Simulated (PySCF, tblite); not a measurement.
**C7H16BP: geometry, infrared bands and NMR shifts**

What infrared bands and NMR shifts should C7H16BP (`C=C(CCCC)B(C)P`) show?

The runs use tblite 0.8.0 and PySCF 2.14.0, with density-fitted response routines of our own; the level of theory stands in each step. All values are computed, except where a source is named. Atoms count from 0, in the outputs and in this text.

**1. Starting geometry**

25 atoms, charge 0, multiplicity 1; geometry from: force field or distance geometry start.

Bonds of the start (Å): C0–C1 1.35, C1–C2 1.52, C2–C3 1.52, C3–C4 1.52, C4–C5 1.52, C1–B6 1.59, B6–C7 1.59, B6–P8 1.94, C0–H9 1.07, C0–H10 1.09, C2–H11 1.11, C2–H12 1.12, C3–H13 1.11, C3–H14 1.12, C4–H15 1.11, C4–H16 1.11, C5–H17 1.12, C5–H18 1.11, C5–H19 1.11, C7–H20 1.11, C7–H21 1.12, C7–H22 1.11, P8–H23 1.45, P8–H24 1.46.

**2. Geometry optimisation with GFN2-xTB**

What the job is given:

```
{"job": {"kind": "relax", "xc": "GFN2-xTB", "basis": "xTB"}, "charge": 0, "multiplicity": 1}
C     -1.080600    -2.161900    -0.496400
C     -0.958800    -0.818900    -0.442400
C      0.352900    -0.195800    -0.885700
C      1.320600    -0.043000     0.274900
C      2.629300     0.604900    -0.160300
C      3.600400     0.748600     0.994600
B     -2.113500     0.084500     0.175500
C     -3.455700    -0.570800     0.733900
P     -1.876500     2.000200     0.334700
H     -0.292100    -2.781600    -0.879900
H     -1.993800    -2.664800    -0.165800
H      0.807300    -0.814800    -1.685200
H      0.142000     0.804400    -1.331100
H      0.860200     0.568300     1.078700
H      1.536300    -1.049200     0.704400
H      2.416200     1.616600    -0.572500
H      3.107000    -0.007000    -0.958000
H      3.851900    -0.254300     1.417500
H      4.541900     1.230300     0.647300
H      3.168800     1.385800     1.800800
H     -3.223100    -1.298600     1.534100
H     -3.988100    -1.091500    -0.097400
H     -4.128800     0.206300     1.163200
H     -1.949100     2.214600    -1.102000
H     -3.285600     2.311700     0.539000
```

Run with:

```console
OMP_NUM_THREADS=1 python probes_run.py task.json out
```

This one command runs all jobs of the session in turn.

The program printed:

```text
step      E/eV     max force
  0    -730.38630    1.398
  1    -730.52597    0.869
  2    -730.59076    0.492
  3    -730.60397    0.385
  4    -730.61094    0.252
  5    -730.61438    0.127
  6    -730.61679    0.126
  7    -730.61883    0.138
  8    -730.62073    0.119
  9    -730.62205    0.103
 10    -730.62310    0.110
 11    -730.62422    0.110
 12    -730.62555    0.096
 13    -730.62697    0.091
 14    -730.62840    0.093
 15    -730.62990    0.104
 16    -730.63150    0.119
 17    -730.63308    0.110
 18    -730.63452    0.080
 19    -730.63587    0.085
 20    -730.63730    0.098
 21    -730.63887    0.089
 22    -730.64033    0.094
 23    -730.64154    0.076
 24    -730.64256    0.063
 25    -730.64351    0.071
 26    -730.64453    0.076
 27    -730.64565    0.079
 28    -730.64681    0.076
 29    -730.64811    0.074
 30    -730.64967    0.092
 31    -730.65142    0.110
 32    -730.65298    0.096
 33    -730.65412    0.061
 34    -730.65500    0.059
 35    -730.65595    0.067
 36    -730.65702    0.077
 37    -730.65791    0.068
 38    -730.65855    0.076
 39    -730.65922    0.070
 40    -730.66023    0.069
 41    -730.66107    0.059
 42    -730.66184    0.053
 43    -730.66246    0.057
 44    -730.66315    0.058
 45    -730.66388    0.056
 46    -730.66445    0.044
 47    -730.66479    0.032
 48    -730.66505    0.033
 49    -730.66532    0.031
 50    -730.66562    0.033
 51    -730.66588    0.035
 52    -730.66611    0.044
 53    -730.66637    0.047
 54    -730.66671    0.045
 55    -730.66715    0.046
 56    -730.66764    0.051
 57    -730.66817    0.062
 58    -730.66878    0.068
 59    -730.66951    0.062
 60    -730.67035    0.067
 61    -730.67116    0.064
 62    -730.67183    0.059
 63    -730.67247    0.060
 64    -730.67316    0.058
 65    -730.67389    0.078
 66    -730.67455    0.068
 67    -730.67515    0.044
 68    -730.67575    0.059
 69    -730.67657    0.076
 70    -730.67754    0.082
 71    -730.67849    0.064
 72    -730.67922    0.067
 73    -730.67990    0.075
 74    -730.68058    0.072
 75    -730.68143    0.069
 76    -730.68231    0.060
 77    -730.68304    0.056
 78    -730.68387    0.071
 79    -730.68474    0.073
 80    -730.68544    0.061
 81    -730.68594    0.059
 82    -730.68628    0.047
 83    -730.68653    0.044
 84    -730.68680    0.032
 85    -730.68708    0.035
 86    -730.68737    0.036
 87    -730.68772    0.042
 88    -730.68807    0.033
 89    -730.68839    0.037
 90    -730.68872    0.031
 91    -730.68914    0.037
 92    -730.68951    0.057
 93    -730.68985    0.049
 94    -730.69023    0.035
 95    -730.69062    0.036
 96    -730.69102    0.040
 97    -730.69141    0.036
 98    -730.69176    0.032
 99    -730.69215    0.036
100    -730.69271    0.044
101    -730.69334    0.050
102    -730.69382    0.040
103    -730.69408    0.081
104    -730.69456    0.043
105    -730.69523    0.057
106    -730.69597    0.068
107    -730.69674    0.069
108    -730.69728    0.036
109    -730.69767    0.046
110    -730.69800    0.043
111    -730.69830    0.038
112    -730.69856    0.026
113    -730.69877    0.026
114    -730.69894    0.030
115    -730.69911    0.030
116    -730.69930    0.025
117    -730.69943    0.022
118    -730.69956    0.019
119    -730.69969    0.021
120    -730.69980    0.022
121    -730.69990    0.022
122    -730.69999    0.017
123    -730.70006    0.017
124    -730.70012    0.019
125    -730.70017    0.018
126    -730.70023    0.016
127    -730.70028    0.014
128    -730.70033    0.018
129    -730.70039    0.017
130    -730.70046    0.015
131    -730.70052    0.016
132    -730.70058    0.016
133    -730.70064    0.017
134    -730.70072    0.019
135    -730.70082    0.019
136    -730.70094    0.023
137    -730.70106    0.019
138    -730.70117    0.020
139    -730.70130    0.021
140    -730.70141    0.020
141    -730.70151    0.020
142    -730.70159    0.018
143    -730.70168    0.020
144    -730.70178    0.025
145    -730.70189    0.025
146    -730.70196    0.025
147    -730.70201    0.016
148    -730.70206    0.015
149    -730.70211    0.015
150    -730.70217    0.016
151    -730.70222    0.018
152    -730.70228    0.021
153    -730.70235    0.019
154    -730.70244    0.016
155    -730.70252    0.015
156    -730.70259    0.017
157    -730.70265    0.018
158    -730.70271    0.018
159    -730.70278    0.017
160    -730.70284    0.019
161    -730.70292    0.020
162    -730.70299    0.017
163    -730.70306    0.015
164    -730.70310    0.015
165    -730.70313    0.015
166    -730.70316    0.014
167    -730.70320    0.012
168    -730.70324    0.014
169    -730.70329    0.012
170    -730.70333    0.013
171    -730.70336    0.011
172    -730.70340    0.010
173    -730.70344    0.013
174    -730.70349    0.013
175    -730.70353    0.012
176    -730.70356    0.011
177    -730.70360    0.013
178    -730.70364    0.015
179    -730.70368    0.015
180    -730.70374    0.013
181    -730.70379    0.013
182    -730.70385    0.020
183    -730.70393    0.028
184    -730.70403    0.027
185    -730.70413    0.016
186    -730.70419    0.015
187    -730.70424    0.016
188    -730.70429    0.016
189    -730.70436    0.018
190    -730.70442    0.015
191    -730.70446    0.015
192    -730.70450    0.014
193    -730.70453    0.012
194    -730.70455    0.009
```

Along the way: (not every step is listed)

```csv
step,energy from step 0 (eV),largest force (eV/Å)
0,0.0000,1.3977
1,-0.1397,0.8691
2,-0.2045,0.4919
3,-0.2177,0.3847
4,-0.2246,0.2521
5,-0.2281,0.1271
6,-0.2305,0.1258
7,-0.2325,0.1379
8,-0.2344,0.1193
26,-0.2582,0.0760
44,-0.2768,0.0582
62,-0.2855,0.0594
80,-0.2991,0.0609
98,-0.3055,0.0315
116,-0.3130,0.0251
134,-0.3144,0.0188
152,-0.3160,0.0207
170,-0.3170,0.0128
188,-0.3180,0.0164
189,-0.3181,0.0180
190,-0.3181,0.0147
191,-0.3182,0.0151
192,-0.3182,0.0143
193,-0.3182,0.0122
194,-0.3183,0.0093
```

Close pairs (by a distance rule), those that changed most:

```csv
bond,before (Å),after (Å),change (Å)
P8–H24,1.458,1.383,-0.075
P8–H23,1.454,1.383,-0.071
B6–P8,1.937,1.893,-0.044
C1–B6,1.591,1.557,-0.034
C5–H17,1.117,1.088,-0.029
C5–H19,1.115,1.088,-0.027
C5–H18,1.113,1.088,-0.025
C7–H21,1.116,1.092,-0.024
```

The next job starts from the end point, and lists it.

**3. Harmonic vibrations with GFN2-xTB**

What the job is given:

```
{"job": {"kind": "ir", "xc": "GFN2-xTB", "basis": "xTB"}, "charge": 0, "multiplicity": 1}
C     -1.302732    -2.078026    -1.004071
C     -0.977245    -0.841803    -0.620161
C      0.374106    -0.278248    -0.980981
C      1.206810    -0.026917     0.278244
C      2.575268     0.564016    -0.048601
C      3.392962     0.825316     1.210161
B     -1.974501     0.063321     0.161780
C     -2.983335    -0.532758     1.219894
P     -1.924558     1.937993    -0.093596
H     -0.642123    -2.691508    -1.598640
H     -2.257210    -2.514527    -0.761220
H      0.910061    -0.960440    -1.645452
H      0.239533     0.674583    -1.504297
H      0.660875     0.660011     0.931885
H      1.333436    -0.969131     0.817615
H      2.440435     1.501426    -0.593219
H      3.120477    -0.123614    -0.700200
H      3.551977    -0.099200     1.761402
H      4.364042     1.245003     0.957100
H      2.873648     1.525661     1.860869
H     -2.644686    -1.464294     1.667833
H     -3.932943    -0.748501     0.726553
H     -3.211928     0.167892     2.022537
H     -1.928270     1.980512    -1.476162
H     -3.275030     2.207380     0.032574
```

The program printed:

```text
mode    cm-1     km/mol
  1      34.7      0.76
  2      46.6      0.66
  3      67.1      0.10
  4      78.4      0.69
  5     107.1      0.16
  6     118.3      0.06
  7     153.5      1.77
  8     202.7      0.97
  9     215.8      4.32
 10     231.8      0.59
 11     235.5      0.03
 12     312.0      7.43
 13     349.1      0.39
 14     402.1      4.34
 15     407.2      1.21
 16     525.1      7.64
 17     555.8     24.84
 18     634.6     33.85
 19     691.2      0.14
 20     728.3      7.80
 21     775.0      7.87
 22     799.0     19.73
 23     816.1     58.17
 24     833.8      1.48
 25     909.5     21.79
 26     943.3      3.73
 27     946.3      3.10
 28     959.8      1.54
 29    1022.9    129.78
 30    1052.5     32.64
 31    1074.6      8.56
 32    1100.7     23.97
 33    1105.1      9.74
 34    1125.9      2.04
 35    1138.6     32.24
 36    1213.9      4.02
 37    1255.1     10.65
 38    1258.2      8.37
 39    1273.7      3.49
 40    1281.5      0.15
 41    1327.6      1.10
 42    1368.7      0.32
 43    1383.9     25.01
 44    1415.8      1.30
 45    1418.5      1.45
 46    1475.7      1.02
 47    1481.4      1.14
 48    1490.4      0.04
 49    1491.0      1.62
 50    1496.8      0.03
 51    1504.3      2.49
 52    1507.5      1.31
 53    1645.7     13.99
 54    2303.5    102.80
 55    2391.7    161.81
 56    2928.0     30.14
 57    2947.6     19.87
 58    2961.9      3.90
 59    2967.7     72.53
 60    2970.4     60.20
 61    2980.0     62.46
 62    2982.8     23.16
 63    3011.2     23.99
 64    3029.2     50.54
 65    3030.9     30.10
 66    3031.8     58.35
 67    3036.8     31.11
 68    3071.4     42.93
 69    3111.3     39.98
```

Which atoms move in the most intense modes:

```csv
cm⁻¹,km/mol,atoms
816,58.2,"H21 25 %, H22 21 %, B6 21 %, C7 14 %"
1023,129.8,"B6 47 %, H20 19 %, C7 14 %"
2304,102.8,"H23 54 %, H24 43 %"
2392,161.8,"H24 54 %, H23 43 %"
2968,72.5,"H11 35 %, H13 21 %, H15 20 %, H14 13 %"
2970,60.2,"H14 56 %, H16 28 %"
2980,62.5,"H15 58 %, H16 21 %, H14 10 %"
3032,58.4,"H18 45 %, H19 41 %"
```

**4. NMR shieldings: PBE0/pcSseg-1**

Same as in step 3 but for these lines:

```diff
@@ -1,2 +1,2 @@
-{"job": {"kind": "ir", "xc": "GFN2-xTB", "basis": "xTB"}, "charge": 0, "multiplicity": 1}
+{"job": {"kind": "nmr", "xc": "PBE0", "basis": "pcSseg-1"}, "charge": 0, "multiplicity": 1}
 C     -1.302732    -2.078026    -1.004071
```

Method: GIAO PBE0/pcSseg-1 NMR shielding, non-relativistic, gas phase.

The program printed:

```text
coarse grid: 20232 points
cycle   1  E = -641.8762238988  dE =  7.288e-01  |g| = 5.115e-01  |ddm| = 4.284e+00
cycle   2  E = -641.8627305092  dE =  1.349e-02  |g| = 5.651e-01  |ddm| = 1.062e+00
cycle   3  E = -641.9498289193  dE = -8.710e-02  |g| = 6.901e-02  |ddm| = 6.316e-01
cycle   4  E = -641.9506266209  dE = -7.977e-04  |g| = 4.441e-02  |ddm| = 1.030e-01
cycle   5  E = -641.9511229956  dE = -4.964e-04  |g| = 8.141e-03  |ddm| = 4.215e-02
cycle   6  E = -641.9511417115  dE = -1.872e-05  |g| = 2.148e-03  |ddm| = 1.316e-02
cycle   7  E = -641.9511427350  dE = -1.024e-06  |g| = 4.677e-04  |ddm| = 2.637e-03
final grid: 187544 points
cycle   8  E = -642.0048302653  dE = -6.409e-05  |g| = 1.023e-02  |ddm| = 4.429e-02
cycle   9  E = -642.0048219194  dE =  8.346e-06  |g| = 1.162e-02  |ddm| = 2.036e-02
cycle  10  E = -642.0048582420  dE = -3.632e-05  |g| = 9.000e-04  |ddm| = 1.175e-02
cycle  11  E = -642.0048584248  dE = -1.828e-07  |g| = 4.020e-04  |ddm| = 1.274e-03
cycle  12  E = -642.0048584660  dE = -4.123e-08  |g| = 8.706e-05  |ddm| = 4.141e-04
cycle  13  E = -642.0048584680  dE = -2.034e-09  |g| = 2.498e-05  |ddm| = 1.329e-04
cycle  14  E = -642.0048584682  dE = -1.571e-10  |g| = 4.160e-06  |ddm| = 2.750e-05
converged SCF energy = -642.0048584682

GIAO shielding tensors (ppm)
atom      isotropic    diamagn.    paramagn.     s11        s22        s33       span
  0 C       57.998     254.201    -196.203    -39.875     62.475    151.394    191.269
  1 C       16.334     261.013    -244.679   -100.347    -14.292    163.641    263.988
  2 C      139.426     250.330    -110.904    123.495    132.667    162.114     38.619
  3 C      146.254     253.458    -107.204    127.301    138.942    172.518     45.217
  4 C      158.051     247.316     -89.265    146.692    154.803    172.659     25.968
  5 C      169.770     244.657     -74.887    158.211    163.315    187.784     29.573
  6 B       11.215     193.648    -182.433    -65.734    -21.453    120.831    186.566
  7 C      171.587     252.260     -80.673    151.679    175.727    187.353     35.673
  8 P      522.789     969.101    -446.312    465.635    492.907    609.825    144.190
  9 H       25.920      32.903      -6.983     22.778     25.247     29.736      6.959
 10 H       26.207      32.251      -6.045     23.192     25.425     30.002      6.810
 11 H       29.575      35.500      -5.925     25.810     29.579     33.336      7.527
 12 H       29.105      35.055      -5.950     26.224     28.814     32.277      6.053
 13 H       30.309      35.951      -5.642     25.372     30.566     34.988      9.616
 14 H       30.677      35.785      -5.108     26.511     31.762     33.757      7.246
 15 H       30.356      31.936      -1.581     25.806     30.632     34.628      8.822
 16 H       30.380      31.527      -1.147     25.369     30.391     35.381     10.012
 17 H       30.813      28.778       2.035     26.642     29.078     36.721     10.079
 18 H       30.481      25.943       4.537     25.807     27.491     38.143     12.336
 19 H       30.768      29.167       1.601     26.314     29.707     36.283      9.970
 20 H       30.441      32.515      -2.074     26.589     29.377     35.357      8.768
 21 H       30.649      28.937       1.712     26.671     28.753     36.522      9.852
 22 H       30.249      30.652      -0.402     26.381     30.191     34.176      7.795
 23 H       29.134      31.002      -1.868     23.983     28.117     35.300     11.317
 24 H       29.460      30.438      -0.978     24.363     27.650     36.366     12.003
```

Wall time 2.9 min (1 thread of Intel Xeon at 2.50GHz, shared host); peak memory 1.1 GiB.

The references, computed at this level on geometries of the same kind, shield at (ppm): 1H TMS 31.72, 13C TMS 186.9, 31P H3PO4 318.4, 11B BF3·OEt2 100.1. Their shielding less the atom's gives the shift. The references are single molecules in the gas phase, so shifts against H2O, NH3, PH3, H3PO4 or CFCl3 are not on the usual liquid scales and can be off by tens of ppm. Atoms listed in one row are averaged.

```csv
atoms,environment,σ (ppm),δ (ppm),δ scaled to CDCl3
C1,fully substituted alkene carbon,16.3,170.6,164.6
C0,terminal =CH2 carbon,58.0,128.9,123.9
C2,allylic sp3 CH2,139.4,47.5,44.4
C3,sp3 CH2,146.3,40.7,37.8
C4,sp3 CH2,158.1,28.9,26.3
C5,methyl carbon,169.8,17.2,14.8
C7,methyl carbon bonded to B,171.6,15.3,13.1
H9,hydrogen on a terminal =CH2 carbon,25.92,5.80,5.57
H10,hydrogen on a terminal =CH2 carbon,26.21,5.51,5.30
"H23, H24",hydrogen on a phosphorus bonded to B,29.30,2.42,–
"H11, H12",hydrogen on an allylic sp3 CH2,29.34,2.38,2.35
"H15, H16",hydrogen on an sp3 CH2,30.37,1.35,1.38
"H20, H21, H22",hydrogen on a methyl carbon bonded to B,30.45,1.27,1.30
"H13, H14",hydrogen on an sp3 CH2,30.49,1.22,1.26
"H17, H18, H19",hydrogen on a methyl carbon,30.69,1.03,1.08
B6,"boron bonded to 2 C, P",11.2,88.9,–
P8,"phosphorus bonded to B, 2 H",522.8,-204.4,–
```

The scaled column applies a straight-line fit of computed shieldings to shifts measured in CDCl3 (root-mean-square error 0.16 ppm for H, 1.9 ppm for C).

Charges from the same density, by scheme (e):

```csv
atoms,Mulliken,IAO,Hirshfeld,ESP fit
C0,-0.09,-0.28,-0.09,-0.47
C1,-0.47,-0.09,-0.06,-0.02
C2,-0.14,-0.25,-0.07,-0.35
C3,-0.27,-0.24,-0.07,0.24
C4,-0.27,-0.24,-0.06,0.04
C5,-0.25,-0.42,-0.12,-0.33
B6,0.30,0.09,0.13,0.41
C7,-0.50,-0.57,-0.20,-0.66
P8,-0.10,0.07,0.01,-0.37
```

Mayer bond orders: C0–C1 1.96, C1–C2 1.05, C2–C3 1.02, C3–C4 1.04, C4–C5 1.06, C1–B6 0.94, B6–C7 1.07, B6–P8 1.17.

**5. Summary of results**

| quantity | value |
| --- | --- |
| strongest single infrared mode (GFN2-xTB) | 2392 cm⁻¹, 162 km/mol |
| zero-point energy (GFN2-xTB) | 132.6 kcal/mol |
| 13C shifts against TMS (PBE0/pcSseg-1) | 170.6, 128.9, 47.5, 40.7, 28.9, 17.2, 15.3 ppm |
| 1H shifts against TMS (PBE0/pcSseg-1, means over atoms taken as alike) | 5.80, 5.51, 2.42, 2.38, 1.35, 1.27, 1.22, 1.03 ppm |
| 11B shifts against BF3·OEt2 (PBE0/pcSseg-1) | 88.9 ppm |
| 31P shifts against H3PO4 (PBE0/pcSseg-1) | -204.4 ppm |

In words: Over 194 steps the energy fell by 0.318 eV; of the close pairs, P8–H24 changed most, 1.458 to 1.383 Å. No mode is imaginary among the 69: a minimum at this level. The strongest single mode, at 2392 cm⁻¹, moves mainly H24 and H23. Unscaled tight-binding wavenumbers are off by several per cent, some by more. Its intensities can rank the bands wrongly. At PBE0/pcSseg-1: Shielding is most anisotropic at C1 (span 264 ppm, paramagnetic term -245 ppm).
